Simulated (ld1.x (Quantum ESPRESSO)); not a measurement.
# Probing ld1.x with odd inputs (Es, TM semilocal)

Aim: generate and test a potential, then make single odd or senseless changes to its input and see how the program answers each.

Program: ld1.x (Quantum ESPRESSO) 7.5. Reference atom: PBE, scalar-relativistic, spherical and spin-unpolarised. All values are calculated.

8 further runs of the same task are left out: 5 that didn't finish, 3 set aside as unsound or not needed.

**1. Settings**

The settings as typed:

```
element                        : einsteinium (Es, Z = 99)
type                           : norm-conserving Troullier–Martins (semilocal form)
frozen core                    : [Xe] 4f14 5d10
valence charge                 : 21
reference configuration        : 5f11 6s2 6p6 6d0.5 7s1.5 7p0
partial waves                  : 6s (bound): rc 1.45 bohr; 6d (bound): rc 3.70 bohr; 5f (bound): rc 1.45 bohr; 6p (bound): rc 2.25 bohr
occupied shells without a wave : 7s
local potential                : the p channel
core correction                : a·sin(br)/r model core inside 1.00 bohr
```

**2. The unchanged input**

Contents of Es.in:

```
 &input
   title='Es', zed=99., rel=1, dft='PBE', iswitch=3,
   config='[Rn] 5f11 6d0.5 7s1.5 7p0',
   nld=4, rlderiv=4.00, eminld=-6.0, emaxld=5.0, deld=0.02
 /
 &inputp
   pseudotype=1, tm=.true., lloc=1,
   nlcc=.true., rcore=1.00,
   file_pseudopw='Es.pp', file_wfcaegen='ae.wfc', file_wfcncgen='nc.wfc'
 /
4
6S  1  0   2.00   0.00  1.45  1.45  0.0
6D  3  2   0.50   0.00  3.70  3.70  0.0
5F  4  3  11.00   0.00  1.45  1.45  0.0
6P  2  1   6.00   0.00  2.25  2.25  0.0
 &test
   configts(1)='5f11 6s2 6p6 6d0.5 7s1.5 7p0'
 /
```

Run with:

```
ld1.x < Es.in > Es.out
```

Output in Es.out (without the banner and most projector matrices):

```text
     Program LD1 v.7.5
     --------------------------- All-electron run ----------------------------

     Es
     scalar relativistic calculation

     atomic number is 99.00
     dft =PBE   lsd =0 sic =0 latt =0  beta=0.20 tr2=1.0E-14
     Exchange-correlation= PBE
                           (   1   4   3   4   0   0   0)
     mesh =1297 r(mesh) =  99.97100 a.u. xmin = -7.00 dx = 0.01250
     1 Ry =  13.60569312 eV, c = 137.03599908

     n l     nl                  e(Ry)          e(Ha)          e(eV)
     1 0     1S 1( 2.00)    -10243.9436     -5121.9718   -139375.9532
     2 0     2S 1( 2.00)     -1971.1822      -985.5911    -26819.3006
     2 1     2P 1( 6.00)     -1587.6331      -793.8166    -21600.8491
     3 0     3S 1( 2.00)      -509.0113      -254.5057     -6925.4521
     3 1     3P 1( 6.00)      -404.4695      -202.2347     -5503.0875
     4 0     4S 1( 2.00)      -135.0126       -67.5063     -1836.9406
     4 1     4P 1( 6.00)      -101.0210       -50.5105     -1374.4608
     3 2     3D 1(10.00)      -324.7254      -162.3627     -4418.1139
     5 0     5S 1( 2.00)       -30.8443       -15.4221      -419.6578
     5 1     5P 1( 6.00)       -20.0000       -10.0000      -272.1137
     4 2     4D 1(10.00)       -70.6461       -35.3231      -961.1895
     6 0     6S 1( 2.00)        -4.2729        -2.1365       -58.1362
     5 2     5D 1(10.00)        -9.6628        -4.8314      -131.4686
     4 3     4F 1(14.00)       -39.7310       -19.8655      -540.5679
     6 1     6P 1( 6.00)        -1.8021        -0.9011       -24.5193
     5 3     5F 1(11.00)        -0.3320        -0.1660        -4.5175
     6 2     6D 1( 0.50)        -0.0507        -0.0254        -0.6905
     7 0     7S 1( 1.50)        -0.2989        -0.1495        -4.0671
     7 1     7P 1( 0.00)        -0.0701        -0.0350        -0.9534

     final scf error:  1.3E-15 reached in  34 iterations

     Etot =  -67661.925770 Ry,  -33830.962885 Ha, -920587.398137 eV

     Ekin =   82665.188253 Ry,   41332.594126 Ha, 1124717.183320 eV
     Encl = -174153.513605 Ry,  -87076.756802 Ha,-2369479.262396 eV
     Eh   =   24907.486417 Ry,   12453.743208 Ha,  338883.616649 eV
     Exc  =   -1081.086835 Ry,    -540.543417 Ha,  -14708.935711 eV

     normalization and overlap integrals

     s(1S/1S) =  1.000000  <r> =   0.0122  <r2> =    0.0002  r(max) =   0.0070
     s(2S/2S) =  1.000000  <r> =   0.0510  <r2> =    0.0031  r(max) =   0.0431
     s(2P/2P) =  1.000000  <r> =   0.0487  <r2> =    0.0029  r(max) =   0.0375
     s(3S/3S) =  1.000000  <r> =   0.1320  <r2> =    0.0200  r(max) =   0.1215
     s(3P/3P) =  1.000000  <r> =   0.1382  <r2> =    0.0222  r(max) =   0.1262
     s(4S/4S) =  1.000000  <r> =   0.2837  <r2> =    0.0908  r(max) =   0.2705
     s(4P/4P) =  1.000000  <r> =   0.3093  <r2> =    0.1086  r(max) =   0.2952
     s(3D/3D) =  1.000000  <r> =   0.1262  <r2> =    0.0186  r(max) =   0.1046
     s(5S/5S) =  1.000000  <r> =   0.5772  <r2> =    0.3723  r(max) =   0.5515
     s(5P/5P) =  1.000000  <r> =   0.6550  <r2> =    0.4814  r(max) =   0.6172
     s(4D/4D) =  1.000000  <r> =   0.3197  <r2> =    0.1175  r(max) =   0.2952
     s(6S/6S) =  1.000000  <r> =   1.2756  <r2> =    1.8206  r(max) =   1.1675
     s(5D/5D) =  1.000000  <r> =   0.7578  <r2> =    0.6522  r(max) =   0.6907
     s(4F/4F) =  1.000000  <r> =   0.3100  <r2> =    0.1117  r(max) =   0.2541
     s(6P/6P) =  1.000000  <r> =   1.6357  <r2> =    3.0292  r(max) =   1.4260
     s(5F/5F) =  1.000000  <r> =   1.1624  <r2> =    1.7115  r(max) =   0.8436
     s(6D/6D) =  1.000000  <r> =   4.2613  <r2> =   24.1345  r(max) =   2.4409
     s(7S/7S) =  1.000000  <r> =   3.9065  <r2> =   17.4413  r(max) =   3.2540
     s(7P/7P) =  1.000000  <r> =   6.5705  <r2> =   50.4894  r(max) =   5.1675

     ------------------------ End of All-electron run ------------------------

     --------------------- Generating NC pseudopotential ---------------------

      Generating local pot.: lloc=1, matching radius rcloc =   2.2500

      Computing core charge for nlcc:

       r > 1.00 : true rho core
       r < 1.00 : rho core = a sin(br)/r    a=  25.60  b=   2.69

      Integrated core pseudo-charge :  13.66

      Wfc   6S  rcut= 1.462  Using Troullier-Martins method

      Wfc   6D  rcut= 3.687  Using Troullier-Martins method

      Wfc   5F  rcut= 1.462  Using Troullier-Martins method

     ------------------- End of pseudopotential generation -------------------

     [... the all-electron block is printed once more ...]


     Computing logarithmic derivative in   3.99942

       Warning: n=3, l=1 expected 1 nodes, found 0
       Setting wfc to zero for this iteration
       (This warning will only be printed once per wavefunction)

     Computing logarithmic derivative in   3.99942
     Computing the partial wave expansion
     R is outside the sphere for l=    0 j= 0.00
       no projector for channel:   1
     R is outside the sphere for l=    2 j= 0.00
     R is outside the sphere for l=    3 j= 0.00

     ---------------------- Testing the pseudopotential ----------------------

     Es
     scalar relativistic calculation

     atomic number is 99.00   valence charge is 21.00
     dft =PBE   lsd =0 sic =0 latt =0  beta=0.20 tr2=1.0E-14
     mesh =1297 r(mesh) =  99.97100 xmin = -7.00 dx = 0.01250

     n l     nl             e AE (Ry)        e PS (Ry)    De AE-PS (Ry)
     4 3     5F   1(11.00)       -0.33203       -0.33202       -0.00000
     1 0     6S   1( 2.00)       -4.27293       -4.27297        0.00003
     2 1     6P   1( 6.00)       -1.80214       -1.80214        0.00000
     3 2     6D   1( 0.50)       -0.05075       -0.05077        0.00002
     2 0     7S   1( 1.50)       -0.29893       -0.30532        0.00639  !
     3 1     7P   1( 0.00)       -0.07008       -0.07008        0.00000

     eps = 4.6E-15  iter = 20

     Etot =  -67661.925770 Ry,  -33830.962885 Ha, -920587.398137 eV
     Etotps =  -314.215820 Ry,    -157.107910 Ha,   -4275.124027 eV

     Ekin =     203.110012 Ry,     101.555006 Ha,    2763.452488 eV
     Encl =    -585.504887 Ry,    -292.752444 Ha,   -7966.199817 eV
     Ehrt =     270.166344 Ry,     135.083172 Ha,    3675.800364 eV
     Ecxc =     -62.720477 Ry,     -31.360239 Ha,    -853.355568 eV
     (Ecc =     -26.023428 Ry,     -13.011714 Ha,    -354.066781 eV)
     Epseu=    -139.266811 Ry,     -69.633406 Ha,   -1894.821494 eV

     ---------------------- End of pseudopotential test ----------------------
```

Run time: 5.4 s. Hardware: 1 thread, shared host. (Generation and the later configuration tests together.)

Partial waves on a coarse radial grid (AE all-electron, PS pseudo):

```csv
r (bohr),6p AE,6p PS
0.185,0.1889,0.0318
0.370,-0.0984,0.1234
0.555,-0.4734,0.2631
0.740,-0.0974,0.4327
0.925,0.4065,0.6070
1.110,0.7453,0.7570
1.295,0.8971,0.8548
1.480,0.9168,0.8839
1.665,0.8598,0.8468
1.850,0.7663,0.7638
2.035,0.6609,0.6608
2.220,0.5575,0.5575
2.405,0.4630,0.4630
2.590,0.3802,0.3802
2.775,0.3097,0.3097
2.960,0.2508,0.2508
3.145,0.2021,0.2021
3.330,0.1622,0.1622
3.515,0.1299,0.1299
3.700,0.1037,0.1037
3.885,0.0827,0.0827
4.070,0.0657,0.0657
4.255,0.0522,0.0522
4.440,0.0414,0.0414
4.625,0.0328,0.0328
4.810,0.0259,0.0259
```

**3. Configuration tests**

Contents of Es.test.in:

```
 &input
   title='Es', zed=99., rel=1, dft='PBE', iswitch=2,
   config='[Rn] 5f11 6d0.5 7s1.5 7p0'
 /
 &test
   file_pseudo='Es.pp', nconf=8,
   configts(1)='5f11 6s2 6p6 6d0.5 7s1.5 7p0',
   configts(2)='5f11 6s2 6p6 6d0 7s2 7p0',
   configts(3)='5f11 6s2 6p6 6d0 7s1 7p0',
   configts(4)='5f11 6s2 6p6 6d0 7s0 7p0',
   configts(5)='5f11 6s1 6p6 6d0 7s2 7p0',
   configts(6)='5f10 6s2 6p6 6d1 7s2 7p0',
   configts(7)='5f11 6s2 6p6 6d0 7s1 7p1',
   configts(8)='5f10 6s2 6p6 6d0 7s0 7p0'
 /
```

Run with:

```
ld1.x < Es.test.in > Es.test.out
```

Es.test.out, the pseudopotential blocks, each with the warnings that came before it:

```text
     Warning: n=3, l=1 expected 1 nodes, found 0
     ---------------------- Testing the pseudopotential ----------------------

     Es
     scalar relativistic calculation

     atomic number is 99.00   valence charge is 21.00
     dft =PBE   lsd =0 sic =0 latt =0  beta=0.20 tr2=1.0E-14
     mesh =1297 r(mesh) =  99.97100 xmin = -7.00 dx = 0.01250

     n l     nl             e AE (Ry)        e PS (Ry)    De AE-PS (Ry)
     4 3     5F   1(11.00)       -0.33203       -0.33202       -0.00000
     1 0     6S   1( 2.00)       -4.27293       -4.27297        0.00003
     2 1     6P   1( 6.00)       -1.80214       -1.80214        0.00000
     3 2     6D   1( 0.50)       -0.05075       -0.05077        0.00002
     2 0     7S   1( 1.50)       -0.29893       -0.30532        0.00639  !
     3 1     7P   1( 0.00)       -0.07008       -0.07008        0.00000

     eps = 6.8E-15  iter = 17

     Etot =  -67661.925770 Ry,  -33830.962885 Ha, -920587.398137 eV
     Etotps =  -314.215822 Ry,    -157.107911 Ha,   -4275.124054 eV

     Ekin =     203.069005 Ry,     101.534502 Ha,    2762.894565 eV
     Encl =    -585.504888 Ry,    -292.752444 Ha,   -7966.199824 eV
     Ehrt =     270.166344 Ry,     135.083172 Ha,    3675.800375 eV
     Ecxc =     -62.720477 Ry,     -31.360239 Ha,    -853.355569 eV
     (Ecc =     -26.023428 Ry,     -13.011714 Ha,    -354.066781 eV)
     Epseu=    -139.225807 Ry,     -69.612903 Ha,   -1894.263601 eV

     ---------------------- End of pseudopotential test ----------------------

     ---------------------- Testing the pseudopotential ----------------------

     Es
     [...]
     n l     nl             e AE (Ry)        e PS (Ry)    De AE-PS (Ry)
     4 3     5F   1(11.00)       -0.33286       -0.32944       -0.00342
     1 0     6S   1( 2.00)       -4.27498       -4.27222       -0.00276
     2 1     6P   1( 6.00)       -1.80269       -1.80032       -0.00237
     3 2     6D   1( 0.00)       -0.04597       -0.04451       -0.00147
     2 0     7S   1( 2.00)       -0.29459       -0.29890        0.00430
     3 1     7P   1( 0.00)       -0.06251       -0.06251        0.00000

     eps = 2.3E-15  iter = 19

     Etot =  -67662.049794 Ry,  -33831.024897 Ha, -920589.085574 eV
     Etotps =  -314.343039 Ry,    -157.171520 Ha,   -4276.854929 eV
     dEtot_ae =      -0.124024 Ry
     dEtot_ps =      -0.127217 Ry,   Delta E=       0.003193 Ry

     [...]
     ---------------------- End of pseudopotential test ----------------------

     ---------------------- Testing the pseudopotential ----------------------

     Es
     [...]
     n l     nl             e AE (Ry)        e PS (Ry)    De AE-PS (Ry)
     4 3     5F   1(11.00)       -0.82727       -0.83443        0.00715  !
     1 0     6S   1( 2.00)       -4.77282       -4.78025        0.00744  !
     2 1     6P   1( 6.00)       -2.29937       -2.30664        0.00727  !
     3 2     6D   1( 0.00)       -0.46540       -0.47705        0.01165  !
     2 0     7S   1( 1.00)       -0.69528       -0.71800        0.02273  !
     3 1     7P   1( 0.00)       -0.37707       -0.37707        0.00000

     eps = 7.8E-15  iter = 16

     Etot =  -67661.560071 Ry,  -33830.780036 Ha, -920582.422552 eV
     Etotps =  -313.839621 Ry,    -156.919811 Ha,   -4270.005574 eV
     dEtot_ae =       0.365699 Ry
     dEtot_ps =       0.376201 Ry,   Delta E=      -0.010503 Ry

     [...]
     ---------------------- End of pseudopotential test ----------------------

     ---------------------- Testing the pseudopotential ----------------------

     Es
     [...]
     n l     nl             e AE (Ry)        e PS (Ry)    De AE-PS (Ry)
     4 3     5F   1(11.00)       -1.39829       -1.41469        0.01640  !
     1 0     6S   1( 2.00)       -5.34865       -5.36456        0.01591  !
     2 1     6P   1( 6.00)       -2.87031       -2.88599        0.01568  !
     3 2     6D   1( 0.00)       -0.96080       -0.98450        0.02370  !
     2 0     7S   1( 0.00)       -1.14456       -1.18700        0.04244  !
     3 1     7P   1( 0.00)       -0.73333       -0.73333        0.00000

     eps = 5.4E-15  iter = 17

     Etot =  -67660.642797 Ry,  -33830.321398 Ha, -920569.942397 eV
     Etotps =  -312.890600 Ry,    -156.445300 Ha,   -4257.093480 eV
     dEtot_ae =       1.282973 Ry
     dEtot_ps =       1.325223 Ry,   Delta E=      -0.042249 Ry

     [...]
     ---------------------- End of pseudopotential test ----------------------

     ---------------------- Testing the pseudopotential ----------------------

     Es
     [...]
     n l     nl             e AE (Ry)        e PS (Ry)    De AE-PS (Ry)
     4 3     5F   1(11.00)       -1.21164       -1.20273       -0.00891  !
     1 0     6S   1( 1.00)       -5.14778       -5.14234       -0.00544  !
     2 1     6P   1( 6.00)       -2.61278       -2.61132       -0.00146
     3 2     6D   1( 0.00)       -0.62773       -0.62569       -0.00204
     2 0     7S   1( 2.00)       -0.80479       -0.81857        0.01379  !
     3 1     7P   1( 0.00)       -0.43421       -0.43421        0.00000

     eps = 7.0E-15  iter = 17

     Etot =  -67657.356366 Ry,  -33828.678183 Ha, -920525.228224 eV
     Etotps =  -309.646828 Ry,    -154.823414 Ha,   -4212.959723 eV
     dEtot_ae =       4.569404 Ry
     dEtot_ps =       4.568994 Ry,   Delta E=       0.000410 Ry

     [...]
     ---------------------- End of pseudopotential test ----------------------

     ---------------------- Testing the pseudopotential ----------------------

     Es
     [...]
     n l     nl             e AE (Ry)        e PS (Ry)    De AE-PS (Ry)
     4 3     5F   1(10.00)       -0.66443       -0.66024       -0.00419
     1 0     6S   1( 2.00)       -4.57241       -4.56677       -0.00564  !
     2 1     6P   1( 6.00)       -2.03292       -2.03168       -0.00124
     3 2     6D   1( 1.00)       -0.12536       -0.11852       -0.00684  !
     2 0     7S   1( 2.00)       -0.35142       -0.35583        0.00441
     3 1     7P   1( 0.00)       -0.08103       -0.08103        0.00000

     eps = 4.7E-15  iter = 17

     Etot =  -67661.632099 Ry,  -33830.816049 Ha, -920583.402535 eV
     Etotps =  -313.929153 Ry,    -156.964576 Ha,   -4271.223713 eV
     dEtot_ae =       0.293671 Ry
     dEtot_ps =       0.286670 Ry,   Delta E=       0.007002 Ry

     [...]
     ---------------------- End of pseudopotential test ----------------------

     BEWARE! Errors in PS-KS equations
     Warning: n=2, l=0 expected 1 nodes, found 0
     Warning: n=4, l=3 expected 0 nodes, found 1
     ---------------------- Testing the pseudopotential ----------------------

     Es
     [...]
     n l     nl             e AE (Ry)        e PS (Ry)    De AE-PS (Ry)
     4 3     5F   1(11.00)       -0.47078       -1.41469        0.94391  !
     1 0     6S   1( 2.00)       -4.41585       -5.36456        0.94872  !
     2 1     6P   1( 6.00)       -1.94240       -2.88599        0.94359  !
     3 2     6D   1( 0.00)       -0.13877       -0.06226       -0.07650  !
     2 0     7S   1( 1.00)       -0.37801       -0.02287       -0.35513  !
     3 1     7P   1( 1.00)       -0.12144       -0.12144        0.00000

     eps = 9.2E-15  iter = 69

     Etot =  -67661.805594 Ry,  -33830.902797 Ha, -920585.763061 eV
     Etotps =  -313.034922 Ry,    -156.517461 Ha,   -4259.057090 eV
     dEtot_ae =       0.120176 Ry
     dEtot_ps =       1.180900 Ry,   Delta E=      -1.060724 Ry

     [...]
     ---------------------- End of pseudopotential test ----------------------

     ---------------------- Testing the pseudopotential ----------------------

     Es
     [...]
     n l     nl             e AE (Ry)        e PS (Ry)    De AE-PS (Ry)
     4 3     5F   1(10.00)       -2.48922       -2.49961        0.01039  !
     1 0     6S   1( 2.00)       -6.40609       -6.41554        0.00945  !
     2 1     6P   1( 6.00)       -3.84053       -3.85549        0.01497  !
     3 2     6D   1( 0.00)       -1.72349       -1.73751        0.01402  !
     2 0     7S   1( 0.00)       -1.78315       -1.83574        0.05259  !
     3 1     7P   1( 0.00)       -1.25099       -0.37530       -0.87569  !

     eps = 8.5E-15  iter = 21

     Etot =  -67658.706262 Ry,  -33829.353131 Ha, -920543.594506 eV
     Etotps =  -310.943756 Ry,    -155.471878 Ha,   -4230.605328 eV
     dEtot_ae =       3.219508 Ry
     dEtot_ps =       3.272066 Ry,   Delta E=      -0.052558 Ry

     [...]
     ---------------------- End of pseudopotential test ----------------------
```

1 test gave no usable energy difference (5f11 6s2 6p6 6d0 7s1 7p1).

Excitation and ionisation energies from 5f11 6s2 6p6 6d0.5 7s1.5 7p0, with the error of the potential. The frozen-core shift comes from a second all-electron run, not shown, with the core orbitals held at their reference shape; it is that run's ΔE less the relaxed one.

```csv
valence configuration,charge,ΔE all-electron (eV),error AE − PS (meV),frozen-core shift (meV)
5f11 6s2 6p6 6d0 7s2 7p0,0,-1.687,+43,-1.8
5f11 6s2 6p6 6d0 7s1 7p0,+1,4.976,-143,+4.2
5f11 6s2 6p6 6d0 7s0 7p0,+2,17.456,-575,+14
5f11 6s1 6p6 6d0 7s2 7p0,+1,62.170,+5.6,+84
5f10 6s2 6p6 6d1 7s2 7p0,0,3.996,+95,-41
5f10 6s2 6p6 6d0 7s0 7p0,+3,43.804,-715,-27
```

**4. Does it scatter like the atom?**

Taken from the files of the generation run. The phase is arctan(r·u′/u) with u = r·R, unwrapped, with energies in Ry. A pole is an energy at which the radial function vanishes at the test radius. The pseudo phase is shifted by a multiple of π to meet the all-electron one at the reference energy. Levels narrower than the energy grid can be missing from the poles. The last column is the largest difference on the grid between −1 and +1 Ry.

| channel | radius (bohr) | reference (Ry) | poles AE | poles PS | window around the reference with phases within 0.05 rad (Ry) | largest difference near zero (rad) |
| --- | --- | --- | --- | --- | --- | --- |
| s | 4.00 | -4.27 | -4.27, 0.37, 4.11 | -4.27, 0.34, 3.92 | below -0.5 | 0.051 |
| p | 4.00 | -1.80 | -1.78, 1.38 | -1.78, 1.26, 4.85 | below 0.0 | 0.114 |
| d | 4.00 | -0.05 | 0.29, 3.02 | 0.29, 3.04 | below 1.2 | 0.009 |
| f | 4.00 | -0.33 | -0.33, 2.08 | -0.33, 2.09 | below 3.3 | 0.004 |

Phases (rad) along the scan:

```csv
E (Ry),p AE,p PS,s AE,s PS
-6.00,1.466,1.466,1.464,1.464
-5.48,1.461,1.461,1.459,1.459
-4.96,1.455,1.455,1.453,1.453
-4.44,1.447,1.447,1.444,1.444
-3.92,1.439,1.439,-1.705,-1.705
-3.40,1.428,1.427,-1.717,-1.717
-2.88,1.413,1.413,-1.733,-1.733
-2.36,1.391,1.391,-1.754,-1.754
-1.84,1.171,1.171,-1.789,-1.789
-1.32,-1.797,-1.797,-1.854,-1.854
-0.80,-1.880,-1.882,-2.050,-2.053
-0.28,-2.113,-2.125,-3.898,-3.950
0.24,-3.638,-3.752,-4.663,-4.675
0.76,-4.525,-4.554,-4.816,-4.828
1.28,-4.693,-4.716,-4.965,-4.994
1.80,-4.784,-4.818,-5.485,-5.718
2.32,-4.885,-4.973,-7.347,-7.454
2.84,-5.133,-5.907,-7.682,-7.711
3.36,-6.892,-7.548,-7.781,-7.798
3.88,-7.616,-7.740,-7.835,-7.850
4.40,-7.748,-7.813,-7.876,-7.893
4.92,-7.808,-7.860,-7.916,-7.942
```

**5. Plane-wave convergence, by spherical Bessel functions**

A separate test, outside the generator: the pseudo-atom's Hamiltonian at the reference potential is diagonalised in spherical Bessel functions j_l(qr) that vanish at 20 bohr, with q² up to the cutoff.

All-electron valence levels (Ry): 6s -4.2729, 7s -0.2989, 6d -0.0508, 5f -0.3320, 6p -1.8021, 7p -0.0701. The lowest levels of each channel (Ry) by cutoff; the last column sums, over occupied levels, occupation times the distance from the level at 400 Ry. A positive value at high cutoff is not a bound level.

```csv
cutoff (Ry),s #1,s #2,d #1,f #1,p #1,p #2,Σ f·Δε (mRy)
8,-3.4158,-0.2279,-0.0448,0.0583,-1.7538,-0.0656,6417.4
15,-3.8914,-0.2630,-0.0507,0.0583,-1.7938,-0.0702,5170.7
25,-4.2038,-0.2974,-0.0507,0.0583,-1.8014,-0.0704,4449.0
40,-4.2277,-0.3015,-0.0507,0.0583,-1.8020,-0.0705,4391.3
55,-4.2599,-0.3038,-0.0507,0.0582,-1.8021,-0.0705,4321.9
70,-4.2703,-0.3050,-0.0507,-0.0015,-1.8021,-0.0705,3641.9
100,-4.2715,-0.3052,-0.0507,-0.2994,-1.8021,-0.0705,363.1
140,-4.2729,-0.3053,-0.0507,-0.3315,-1.8021,-0.0705,7.0
200,-4.2730,-0.3053,-0.0507,-0.3320,-1.8021,-0.0705,1.0
230,-4.2730,-0.3053,-0.0507,-0.3320,-1.8021,-0.0705,0.4
300,-4.2730,-0.3053,-0.0507,-0.3321,-1.8021,-0.0705,0.0
400,-4.2730,-0.3053,-0.0507,-0.3321,-1.8021,-0.0705,0.0
```

The sum stays within 10 mRy from 140 Ry and within 1 mRy from 230 Ry. The sum leaves out empty levels, which can need more. Ghost test: no level below the all-electron spectrum of its channel (s, d, f, p tested).

**6. Odd change: valence charge typed as zval=1.0**

Es.in: that of step 2 with these lines changed.

```diff
@@ -6,3 +6,3 @@
  &inputp
-   pseudotype=1, tm=.true., lloc=1,
+   pseudotype=1, zval=1.0, tm=.true., lloc=1,
    nlcc=.true., rcore=1.00,
```

Run with:

```
ld1.x < Es.in > Es.out
```

What the program wrote to Es.out (without the banner and most projector matrices):

```text
     Program LD1 v.7.5

 %%%%%%%%%%%%%%%%%%%%%%%%%%%%%%%%%%%%%%%%%%%%%%%%%%%%%%%%%%%%%%%%%%%%%%%%%%%%%%
     Error in routine ld1_readin (1):
     supplied (  1.00) and calculated ( 21.00) valence charge do not match
 %%%%%%%%%%%%%%%%%%%%%%%%%%%%%%%%%%%%%%%%%%%%%%%%%%%%%%%%%%%%%%%%%%%%%%%%%%%%%%

     stopping ...
```

Run time: 0.55 s. Hardware: 1 thread, shared host.

The program refuses the input: "ld1_readin: supplied (  1.00) and calculated ( 21.00) valence charge do not match".

(Part 1 of 2 ends here.)
